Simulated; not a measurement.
**Y2Cl3: one candidate structure**

Where does Y2Cl3 go from the start given, tetradymite type (R-3m, No. 166)?

Method: DFT PBE, scalar-relativistic, plane waves, PAW.

### Step 1. Starting point

It takes space group R-3m (No. 166, trigonal). The conventional cell has a = 4.043 Å, b = 4.043 Å, c = 28.113 Å, α = 90.00°, β = 90.00°, γ = 120.00°. Around Y (site symmetry 3m) lie 6 Cl at 2.83 to 2.99 Å. Around Cl (site symmetry -3m) lie 6 Y at 2.99 Å. Cl (site symmetry 3m) has 3 Y at 2.83 Å as nearest neighbours.

Structure file:

```
Y Cl
1.0
     2.02155    1.16714    9.37093
    -2.02155    1.16714    9.37093
     0.00000   -2.33429    9.37093
Y Cl
2 3
Direct
  0.40000 0.40000 0.40000
  0.60000 0.60000 0.60000
  0.00000 0.00000 0.00000
  0.20950 0.20950 0.20950
  0.79050 0.79050 0.79050
```

### Step 2. A first look at the start

input.yaml

```yaml
crystal:
  lattice:
    - [2.0215542636, 1.1671448982, 9.3709294564]
    - [-2.0215542636, 1.1671448982, 9.3709294564]
    - [0.0, -2.3342897965, 9.3709294564]
  atoms:
    - { symbol: "Y", position: [0.4, 0.4, 0.4] }
    - { symbol: "Y", position: [0.6, 0.6, 0.6] }
    - { symbol: Cl, position: [0.0, 0.0, 0.0] }
    - { symbol: Cl, position: [0.2095, 0.2095, 0.2095] }
    - { symbol: Cl, position: [0.7905, 0.7905, 0.7905] }
basis:
  ecutwfc: 420
kpoints:
  mp_grid: { grid: [6, 6, 6] }
hamiltonian:
  xc: pbe
scf:
  occupations: { method: gaussian, width: 0.1 }
  lower_state_search: "off"
output:
  forces: true
  stress: true
  eigenvalues: true
```

Command:

```bash
dft run input.yaml --threads 1 --pin off --max-ram 2560MiB --backend cpu --events-out ev --progress --plain --runs-dir out
```

Log (excerpt; [...] marks lines left out):

```text
[...]
SCF converged after 7 iterations
Free energy (F): -10943.095378 eV
[...]
E sigma→0 (E₀):  -10943.087301 eV
Entropy (-TS):   -0.016153 eV (-3.231 meV/atom)
Fermi energy:    8.865063 eV
[...]
--- Forces (eV/Å), atoms counted from 1 ---
  atom   1  Y      0.00000000     0.00000000    -0.56981791
  atom   2  Y      0.00000000    -0.00000000     0.56981791
  atom   3  Cl    -0.00000000     0.00000000     0.00000000
  atom   4  Cl     0.00000000    -0.00000000     0.51244330
  atom   5  Cl     0.00000000     0.00000000    -0.51244330
[...]
--- Stress (GPa, compression-positive) ---
       -5.795848       0.000000       0.000000
        0.000000      -5.795848      -0.000000
        0.000000      -0.000000      -2.809223
  P = ⅓ Tr σ = -4.8003 GPa (-48.003 kbar)
--- Band table (eV; the first three rows and the last of 32) ---
  k-point 0: bands = ["-35.5719", "-35.5696", "-15.6777", "-15.6013", "-15.4864", "-15.4864", "-15.4839", "-15.4839", "-9.8351", "-8.7416", "-8.3221", "1.1326", "2.1873", "2.1873", "2.2102", "3.2560", "3.2560", "3.6493", "3.6493", "3.7729", "7.8684", "8.4625", "9.1019", "9.1019", [...]
[...]
```

Wall time 5.7 s (1 thread of Arm Neoverse V2, shared host); peak memory 0.4 GiB.

From the probe: pressure -4.8 GPa, largest force 0.57 eV/Å, gap on this mesh none (metal). With stress or forces this large, a rough relaxation on a coarse mesh goes ahead of the careful one.

### Step 3. Rough relaxation on the coarse mesh

input.yaml: that of step 2 with these lines changed.

```diff
@@ -24 +24,6 @@
   eigenvalues: true
+relax:
+  adjacent_minimum: "off"
+  f_tol: 0.04
+  max_steps: 70
+  cell: { stress_tol: 0.4 }
```

Command:

```bash
dft run input.yaml --threads 1 --pin off --max-ram 2560MiB --backend cpu --events-out ev --progress --plain --runs-dir out
```

Log:

```text
Warning: RAYON_NUM_THREADS=1 ignored (pool sized by the plan → 1); use --threads N
basis.fft_grid_basis auto: the FFT boxes are laid along the combinations [[1, 0, -1], [0, 1, -1], [0, 0, 1]] of the cell's own vectors, 4.043, 4.043 and 9.657 Å long. The dense box has 30×30×72 points. Along the cell's own vectors, as sized, it would have 72×72×72, 5.76 times as many. Of the 12 symmetry operations that the crystal satisfies within crystal.symmetry.tolerance (time reversal apart; of a slab, those that keep its plane) the dense box along the cell's own vectors carries 12, and the one as laid loses 8 of those. basis.fft_grid_basis: typed keeps the cell's own vectors: state it where this run's energies or levels are differenced outside the engine with another run's, or held beside a run that keeps those vectors.
Engine: dft, aarch64-unknown-linux-gnu
Pseudopotentials: kind: paw
Pseudopotential: Y, paw, valence charge 11, recommended cutoff 420 eV (normal), Y.paw
Pseudopotential: Cl, paw, valence charge 7, recommended cutoff 420 eV (normal), Cl.paw
Functional definition: PBE
  parameter kappa = 0.804
  parameter beta = 0.06672455060314922
  exchange = pbe_x(kappa = kappa, mu = beta*pi^2/3)
  correlation = pbe_c(beta = beta)
Crystal: 5 atoms, lattice volume = 132.661 Å³
Basis set: ecut = 420 eV, 2599 PW (Γ), FFT grids on a1−a3, a2−a3, a3, exchange–correlation on 60×60×144 points (8 copies of the dense FFT grid, shifted against one another)
Bands: 27, of which v1, the nominal top of the filled ones, is band 22 counted from 1 (21 counted from 0)
Symmetry: 12 space group operations
Space group: R-3m (ITA 166), of the structure as read, at distance tolerance 5.1e-5 Å
k-points: 32 of 216
Non-local potential: Y, projectors of the file, l = 0: 3, l = 1: 2, l = 2: 2, l = 3: 1
Non-local potential: Cl, projectors of the file, l = 0: 2, l = 1: 2, l = 2: 2
PAW form: soft (Blöchl's): semilocal exchange-correlation on the pseudo side does not see the compensation charge
PAW one-centre angular grid: Y, 590 points (default); XC on 64 Gauss nodes
PAW one-centre angular grid: Cl, 110 points (default); XC on 64 Gauss nodes
Initial density: superposition of atomic densities (neutral atoms: chi_scale 0, normalization atom), corrected by the library's trained network
Initial wavefunctions: pseudopotential atomic-orbital guess
Functional: x = pbe(κ = 0.804, μ = 0.2195149727645171), c = pbe(β = 0.06672455060314922)
SCF iter   1: F=—  HF=-10943.096853 eV  |F-HF|=—  |Δ(HF+E_count)|=         —  Δρ=3.14e-3  dr2=1.49e-2  ethr=1.77e-3  ⟨swp⟩=6.0  Hψ=3519  notcnv=0
preconditioner: auto → LDOS  [metal: Δε(μ)=0.028 eV  Ē_g=6.498 eV  σ=0.100 eV  W_gap=0.16  n_scr=30 (ndim 8)  ℏωp=14.8 eV  f_vac=0.010  D(μ)=3.13/eV (n_scr^D=24)  β→1.0]
SCF iter   2: F=—  HF=-10943.096754 eV  |F-HF|=—  |Δ(HF+E_count)|=   9.92e-5  Δρ=1.69e-3  dr2=4.54e-3  ethr=3.47e-5  ⟨swp⟩=2.0  Hψ=1753  notcnv=0
SCF iter   3: F=—  HF=-10943.095384 eV  |F-HF|=—  |Δ(HF+E_count)|=   1.37e-3  Δρ=3.98e-4  dr2=2.92e-4  ethr=1.06e-5  ⟨swp⟩=2.0  Hψ=1488  notcnv=0
SCF iter   4: F=—  HF=-10943.095364 eV  |F-HF|=—  |Δ(HF+E_count)|=   1.99e-5  Δρ=9.55e-5  dr2=1.57e-5  ethr=6.79e-7  ⟨swp⟩=2.1  Hψ=1294  notcnv=0
SCF iter   5: F=—  HF=-10943.095378 eV  |F-HF|=—  |Δ(HF+E_count)|=   1.39e-5  Δρ=4.13e-5  dr2=3.00e-6  ethr=3.66e-8  ⟨swp⟩=2.0  Hψ=1498  notcnv=0
SCF iter   6: F=—  HF=-10943.095378 eV  |F-HF|=—  |Δ(HF+E_count)|=   2.88e-7  Δρ=9.09e-6  dr2=1.83e-7  ethr=6.97e-9  ⟨swp⟩=2.0  Hψ=1467  notcnv=0
SCF iter   7: F=-10943.095378 eV  HF=-10943.095378 eV  |F-HF|=2.01e-9  |Δ(HF+E_count)|=   8.45e-8  Δρ=2.43e-6  dr2=1.01e-8  ethr=2.33e-10  ⟨swp⟩=5.4  Hψ=3187  notcnv=0
SCF 1 converged in 7 iterations: F = -10943.095378 eV  dr2 = 1.01e-8
relax step   1: F+E_penalty+E_count = -10943.09537787 eV  Δ(F+E_penalty+E_count) = +0.000e0 eV  max|allowed force component| = 5.698e-1 eV/Å  Δτ_max = 0.0000 Å  P = -4.800 GPa  Ω = 132.661 Å³  (7 SCF iters, dr2 threshold 1.00e-7 eV, accepted)
Crystal: 5 atoms, lattice volume = 119.976 Å³
Basis set: ecut = 420 eV, 2359 PW (Γ), FFT grids on a1−a3, a2−a3, a3, exchange–correlation on 60×60×144 points (8 copies of the dense FFT grid, shifted against one another)
Initial density: handed on by an earlier stage of this run
Initial wavefunctions: those handed on with the density
SCF iter   1: F=—  HF=-10944.232152 eV  |F-HF|=—  |Δ(HF+E_count)|=         —  Δρ=2.03e-2  dr2=2.74e0  ethr=3.10e-3  ⟨swp⟩=9.3  Hψ=4556  notcnv=0
preconditioner: auto → LDOS  [metal: Δε(μ)=0.088 eV  Ē_g=8.411 eV  σ=0.100 eV  W_gap=0.46  n_scr=30 (ndim 8)  ℏωp=17.0 eV  f_vac=0.022  D(μ)=1.84/eV (n_scr^D=4)  β→1.0]
SCF iter   2: F=—  HF=-10943.844133 eV  |F-HF|=—  |Δ(HF+E_count)|=   3.88e-1  Δρ=1.45e-2  dr2=5.47e-1  ethr=3.10e-3  ⟨swp⟩=3.1  Hψ=1968  notcnv=0  defer=20
SCF iter   3: F=—  HF=-10943.727734 eV  |F-HF|=—  |Δ(HF+E_count)|=   1.16e-1  Δρ=3.36e-3  dr2=2.63e-2  ethr=1.27e-3  ⟨swp⟩=3.0  Hψ=1977  notcnv=0  defer=16
SCF iter   4: F=—  HF=-10943.723047 eV  |F-HF|=—  |Δ(HF+E_count)|=   4.69e-3  Δρ=1.17e-3  dr2=2.64e-3  ethr=6.11e-5  ⟨swp⟩=2.0  Hψ=1477  notcnv=0  defer=16
SCF iter   5: F=—  HF=-10943.723057 eV  |F-HF|=—  |Δ(HF+E_count)|=   9.99e-6  Δρ=4.44e-4  dr2=2.76e-4  ethr=6.13e-6  ⟨swp⟩=2.0  Hψ=1261  notcnv=0  defer=16
SCF iter   6: F=—  HF=-10943.723094 eV  |F-HF|=—  |Δ(HF+E_count)|=   3.69e-5  Δρ=1.09e-4  dr2=1.46e-5  ethr=6.42e-7  ⟨swp⟩=2.0  Hψ=1269  notcnv=0  defer=16
SCF iter   7: F=—  HF=-10943.723100 eV  |F-HF|=—  |Δ(HF+E_count)|=   5.84e-6  Δρ=3.42e-5  dr2=1.20e-6  ethr=3.39e-8  ⟨swp⟩=2.0  Hψ=1412  notcnv=0  defer=16
SCF iter   8: F=-10943.723101 eV  HF=-10943.723101 eV  |F-HF|=8.31e-10  |Δ(HF+E_count)|=   1.22e-6  Δρ=6.94e-6  dr2=8.57e-8  ethr=1.16e-9  ⟨swp⟩=9.5  Hψ=4059  notcnv=0
SCF 2 converged in 8 iterations: F = -10943.723101 eV  dr2 = 8.57e-8
relax step   2: F+E_penalty+E_count = -10943.72310081 eV  Δ(F+E_penalty+E_count) = -6.277e-1 eV  max|allowed force component| = 5.251e-1 eV/Å  Δτ_max = 0.1957 Å  P = -1.253 GPa  Ω = 119.976 Å³  energy of the carried Pulay correction = +1.776e-4 eV  (8 SCF iters, dr2 threshold 5.00e-7 eV, accepted)
Crystal: 5 atoms, lattice volume = 116.894 Å³
Basis set: ecut = 420 eV, 2287 PW (Γ), FFT grids on a1−a3, a2−a3, a3, exchange–correlation on 60×60×144 points (8 copies of the dense FFT grid, shifted against one another)
SCF iter   1: F=—  HF=-10944.330847 eV  |F-HF|=—  |Δ(HF+E_count)|=         —  Δρ=1.91e-2  dr2=1.97e0  ethr=3.10e-3  ⟨swp⟩=8.9  Hψ=3928  notcnv=0
preconditioner: auto → LDOS  [insulator: Δε(μ)=0.311 eV  Ē_g=8.845 eV  σ=0.100 eV  W_gap=0.67  n_scr=30 (ndim 8)  ℏωp=17.2 eV  f_vac=0.058  D(μ)=1.78/eV (n_scr^D=4)  ε∞_Penn≈4.8  β→1.0]
SCF iter   2: F=—  HF=-10944.047257 eV  |F-HF|=—  |Δ(HF+E_count)|=   2.84e-1  Δρ=1.71e-2  dr2=9.18e-1  ethr=3.10e-3  ⟨swp⟩=3.3  Hψ=2034  notcnv=0  defer=22
SCF iter   3: F=—  HF=-10943.861469 eV  |F-HF|=—  |Δ(HF+E_count)|=   1.86e-1  Δρ=2.59e-3  dr2=2.07e-2  ethr=2.14e-3  ⟨swp⟩=3.5  Hψ=1967  notcnv=0  defer=20
SCF iter   4: F=—  HF=-10943.860588 eV  |F-HF|=—  |Δ(HF+E_count)|=   8.81e-4  Δρ=1.06e-3  dr2=2.54e-3  ethr=4.82e-5  ⟨swp⟩=2.0  Hψ=1355  notcnv=0  defer=20
SCF iter   5: F=—  HF=-10943.860281 eV  |F-HF|=—  |Δ(HF+E_count)|=   3.07e-4  Δρ=3.70e-4  dr2=1.46e-4  ethr=5.91e-6  ⟨swp⟩=2.2  Hψ=1306  notcnv=0  defer=20
SCF iter   6: F=—  HF=-10943.860374 eV  |F-HF|=—  |Δ(HF+E_count)|=   9.28e-5  Δρ=6.68e-5  dr2=3.96e-6  ethr=3.41e-7  ⟨swp⟩=2.1  Hψ=1228  notcnv=0  defer=20
SCF iter   7: F=-10943.860379 eV  HF=-10943.860379 eV  |F-HF|=6.85e-8  |Δ(HF+E_count)|=   4.83e-6  Δρ=1.38e-5  dr2=2.32e-7  ethr=1.16e-9  ⟨swp⟩=10.9  Hψ=4326  notcnv=0
SCF 3 converged in 7 iterations: F = -10943.860379 eV  dr2 = 2.32e-7
relax step   3: F+E_penalty+E_count = -10943.86037902 eV  Δ(F+E_penalty+E_count) = -1.373e-1 eV  max|allowed force component| = 4.147e-1 eV/Å  Δτ_max = 0.1998 Å  P = +2.121 GPa  Ω = 116.894 Å³  energy of the carried Pulay correction = +2.235e-4 eV  (7 SCF iters, dr2 threshold 5.00e-7 eV, accepted)
[... 12 lines left out ...]
relax step   4: F+E_penalty+E_count = -10943.97491212 eV  Δ(F+E_penalty+E_count) = -1.145e-1 eV  max|allowed force component| = 1.556e-1 eV/Å  Δτ_max = 0.1949 Å  P = +1.206 GPa  Ω = 125.522 Å³  energy of the carried Pulay correction = +9.781e-5 eV  (7 SCF iters, dr2 threshold 5.00e-7 eV, accepted)
[... 12 lines left out ...]
relax step   5: F+E_penalty+E_count = -10943.99298234 eV  Δ(F+E_penalty+E_count) = -1.807e-2 eV  max|allowed force component| = 7.161e-2 eV/Å  Δτ_max = 0.0596 Å  P = +0.235 GPa  Ω = 130.515 Å³  energy of the carried Pulay correction = +2.885e-5 eV  (7 SCF iters, dr2 threshold 5.00e-7 eV, accepted)
[... 11 lines left out ...]
relax step   6: F+E_penalty+E_count = -10943.99316985 eV  Δ(F+E_penalty+E_count) = -1.875e-4 eV  max|allowed force component| = 4.807e-2 eV/Å  Δτ_max = 0.0126 Å  P = -0.277 GPa  Ω = 131.581 Å³  energy of the carried Pulay correction = +1.446e-5 eV  (6 SCF iters, dr2 threshold 3.21e-7 eV, accepted)
[... 10 lines left out ...]
relax step   7: F+E_penalty+E_count = -10943.99442813 eV  Δ(F+E_penalty+E_count) = -1.258e-3 eV  max|allowed force component| = 8.072e-3 eV/Å  Δτ_max = 0.0162 Å  P = -0.026 GPa  Ω = 131.650 Å³  energy of the carried Pulay correction = +1.354e-5 eV  (6 SCF iters, dr2 threshold 1.44e-7 eV, accepted)
Basis set: ecut = 420 eV, 2583 PW (Γ), FFT grids on a1−a3, a2−a3, a3, exchange–correlation on 54×54×144 points (8 copies of the dense FFT grid, shifted against one another)
Initial wavefunctions: pseudopotential atomic-orbital guess (no wavefunctions were taken with the density)
iter 1 solved again at ethr=9.44e-8 eV; its pass at ethr=3.10e-3 eV (dr2=4.06e-5 eV) is discarded
SCF iter   1: F=—  HF=-10943.994410 eV  |F-HF|=—  |Δ(HF+E_count)|=         —  Δρ=1.39e-5  dr2=3.79e-8  ethr=9.44e-8  ⟨swp⟩=4.6  Hψ=6706  notcnv=0
preconditioner: auto → LDOS  [insulator: Δε(μ)=0.227 eV  Ē_g=7.309 eV  σ=0.100 eV  W_gap=0.62  n_scr=30 (ndim 8)  ℏωp=14.8 eV  f_vac=0.135  D(μ)=3.62/eV (n_scr^D=30)  ε∞_Penn≈5.1  β→1.0]
SCF iter   2: F=—  HF=-10943.994418 eV  |F-HF|=—  |Δ(HF+E_count)|=   7.25e-6  Δρ=2.44e-6  dr2=1.15e-8  ethr=8.82e-11  ⟨swp⟩=2.9  Hψ=1745  notcnv=0
SCF iter   3: F=-10943.994418 eV  HF=-10943.994418 eV  |F-HF|=8.77e-10  |Δ(HF+E_count)|=   3.02e-9  Δρ=1.03e-6  dr2=1.85e-9  ethr=7.44e-12  ⟨swp⟩=3.8  Hψ=3518  notcnv=0
SCF 8 converged in 3 iterations: F = -10943.994418 eV  dr2 = 1.85e-9
relax step   8: F+E_penalty+E_count = -10943.99441767 eV  Δ(F+E_penalty+E_count) = +1.046e-5 eV  max|allowed force component| = 8.076e-3 eV/Å  Δτ_max = 0.0000 Å  P = -0.026 GPa  Ω = 131.650 Å³  stress off target by 6.42e-2 GPa  SCF on the basis re-selected at this cell (its energy is not comparable with the rows above)  (3 SCF iters)
basis re-selected at this cell: Δ(F+E_penalty+E_count) = +1.046e-5 eV, ΔP = +0.001 GPa vs the last step (what re-selecting the basis moved, of the pressure what is left beyond the Pulay correction that the steps carried, after the strain that the cell walked since its last selection, with what the two solves' SCF thresholds leave and, on support functions, any second-order correction that the steps lacked; it is no measure of the basis error at this ecutwfc). The dense FFT grid was sized anew with the basis: this SCF ran on 27×27×72 points, the steps before it on 30×30×72, so part of this shift can come from that change (see relax.cell in the input reference). This SCF's stress stands 6.42e-2 GPa from its target on what of the cell is left free (relax.cell.stress_tol is 4.00e-1 GPa) and its largest allowed force component is 8.08e-3 eV/Å (relax.f_tol is 4.00e-2 eV/Å): within both
SCF converged after 3 iterations
Free energy (F): -10943.994418 eV
Harris-Foulkes:  -10943.994418 eV  (|F-HF|=8.77e-10)
Internal energy: -10943.976320 eV  (E = F + TS)
E sigma→0 (E₀):  -10943.985369 eV
Entropy (-TS):   -0.018098 eV (-3.620 meV/atom)
Fermi energy:    8.670454 eV
--- Per-component energies (eV) ---
  E_band       = -320.636908
  E_kinetic    = 1102.719991
  E_local      = -2993.957974  (includes V_loc(G=0)·N_el)
  E_nonlocal   = 185.278675
  E_hartree    = 1125.941100
  E_xc         = -671.458367
  E_vxc        = -769.130245  (∫ρ·V_xc dr)
  E_paw        = -7628.994141  (= ΣΔE_a)
  E_vpaw       = -97.429493  (= ΣTr[D̂ρ^β])
  E_aug_tail   = 0.000274  (compensation charges beyond the density's cutoff)
  E_ewald      = -2063.505876
  E_smearing   = -0.018098  (= −TS)
  E_closure    = -0.000000  (closes the sum)
  Σ components = -10943.994418   (vs F -10943.994418, Δ=0.00e0)
--- Forces (eV/Å), atoms counted from 1 ---
  atom   1  Y      0.00000000     0.00000000    -0.00228177
  atom   2  Y      0.00000000    -0.00000000     0.00228177
  atom   3  Cl     0.00000000     0.00000000     0.00000000
  atom   4  Cl     0.00000000    -0.00000000     0.00807578
  atom   5  Cl     0.00000000     0.00000000    -0.00807578
  max |Σ_I F_I| component: 2.30e-31 eV/Å
--- Stress (GPa, compression-positive) ---
       -0.064206       0.000000      -0.000000
        0.000000      -0.064206      -0.000000
       -0.000000      -0.000000       0.050497
  P = ⅓ Tr σ = -0.0260 GPa (-0.260 kbar)
--- Band table (eV; the first three rows and the last of 32) ---
  k-point 0: bands = ["-35.1810", "-35.1484", "-15.5388", "-15.2119", "-15.2119", "-15.1743", "-15.1743", "-15.1307", "-10.7070", "-8.8226", "-8.8121", "0.0672", "0.7073", "0.7073", "2.3349", "3.0964", "3.0964", "3.2579", "3.3284", "3.3284", "8.2028", "8.2028", "8.3121", "9.1710", "9.5413", "9.8969", "9.8969"]
  k-point 1: bands = ["-35.1754", "-35.1467", "-15.5235", "-15.3004", "-15.2370", "-15.2314", "-15.1757", "-15.1119", "-10.6280", "-8.8125", "-8.7825", "0.2016", "0.5260", "0.7349", "2.5783", "2.7864", "2.8900", "3.0793", "3.2068", "3.2278", "7.7290", "8.6360", "8.6493", "9.4899", "9.9541", "10.0719", "10.1415"]
  k-point 2: bands = ["-35.1629", "-35.1445", "-15.5958", "-15.4013", "-15.2786", "-15.2609", "-15.1868", "-15.1108", "-10.5349", "-8.7525", "-8.7127", "0.1530", "0.5337", "0.7687", "2.2832", "2.4965", "2.8825", "2.9549", "3.0097", "3.0579", "7.0640", "9.2014", "9.7135", "9.8786", "10.4460", "10.4553", "10.9173"]
  k-point 31: bands = ["-35.1810", "-35.1484", "-15.5386", "-15.2119", "-15.2119", "-15.1743", "-15.1743", "-15.1310", "-10.7059", "-8.8711", "-8.7643", "0.0387", "0.7069", "0.7069", "2.7331", "2.8382", "3.1215", "3.1215", "3.3017", "3.3017", "8.1984", "8.1984", "8.3958", "9.5594", "9.5725", "9.9266", "9.9266"]
--- Relaxed structure (7 steps of the walk, 7 accepted, 1 SCFs on fresh bases) ---
  F+E_penalty+E_count = -10943.99441767 eV   max|allowed force component| = 8.076e-3 eV/Å   (the final SCF, on the basis selected at the relaxed cell)
  cell:  # Å, volume = 131.6498 Å³
    - [1.9915763133168898, 1.1498371205881472, 9.581547874537508]
    - [-1.9915763133168898, 1.1498371205881472, 9.581547874537508]
    - [3.303621939757479e-33, -2.2996742412274185, 9.581547874531372]
  atoms:
    - { symbol: Y, position: [0.38244828018233384, 0.38244828018233384, 0.38244828018233384] }
    - { symbol: Y, position: [0.617551719817666, 0.617551719817666, 0.6175517198176661] }
    - { symbol: Cl, position: [1.1230464530392892e-18, 1.1230464530392892e-18, 1.1230464530076639e-18] }
    - { symbol: Cl, position: [0.2290289846262017, 0.2290289846262017, 0.22902898462620175] }
    - { symbol: Cl, position: [0.7709710153737982, 0.7709710153737982, 0.7709710153737983] }
```

Wall time 53 s (1 thread of Arm Neoverse V2, shared host); peak memory 0.42 GiB.

Step by step:

| step | E - E(step 1) (eV/cell) | largest force component (eV/Å) | pressure (GPa) | volume (Å³) |
| --- | --- | --- | --- | --- |
| 1 | 0.0000 | 0.5698 | -4.80 | 132.66 |
| 2 | -0.6277 | 0.5251 | -1.25 | 119.98 |
| 3 | -0.7650 | 0.4147 | 2.12 | 116.89 |
| 4 | -0.8795 | 0.1556 | 1.21 | 125.52 |
| 5 | -0.8976 | 0.0716 | 0.23 | 130.51 |
| 6 | -0.8978 | 0.0481 | -0.28 | 131.58 |
| 7 | -0.8990 | 0.0081 | -0.03 | 131.65 |
| 8 | -0.8990 | 0.0081 | -0.03 | 131.65 |

Step 1 is the start. Step 8 repeats the geometry before it on a plane-wave basis chosen anew for that cell, so its energy need not be comparable with the rows above.

Lengths and angles in the start's conventional setting:

|  | before | after | change |
| --- | --- | --- | --- |
| a (Å) | 4.043 | 3.983 | -1.5 % |
| b (Å) | 4.043 | 3.983 | -1.5 % |
| c (Å) | 28.113 | 28.745 | +2.2 % |
| volume (Å³/atom) | 26.53 | 26.33 | -0.8 % |
| shortest distance (Å) | 2.834 | 2.698 | -4.8 % |
| space group (0.01 Å) | R-3m | R-3m | same |

Forces and stress were held to the start's 12 operations: a distortion of lower symmetry was not tested.

(Continued in part 2 of 2.)
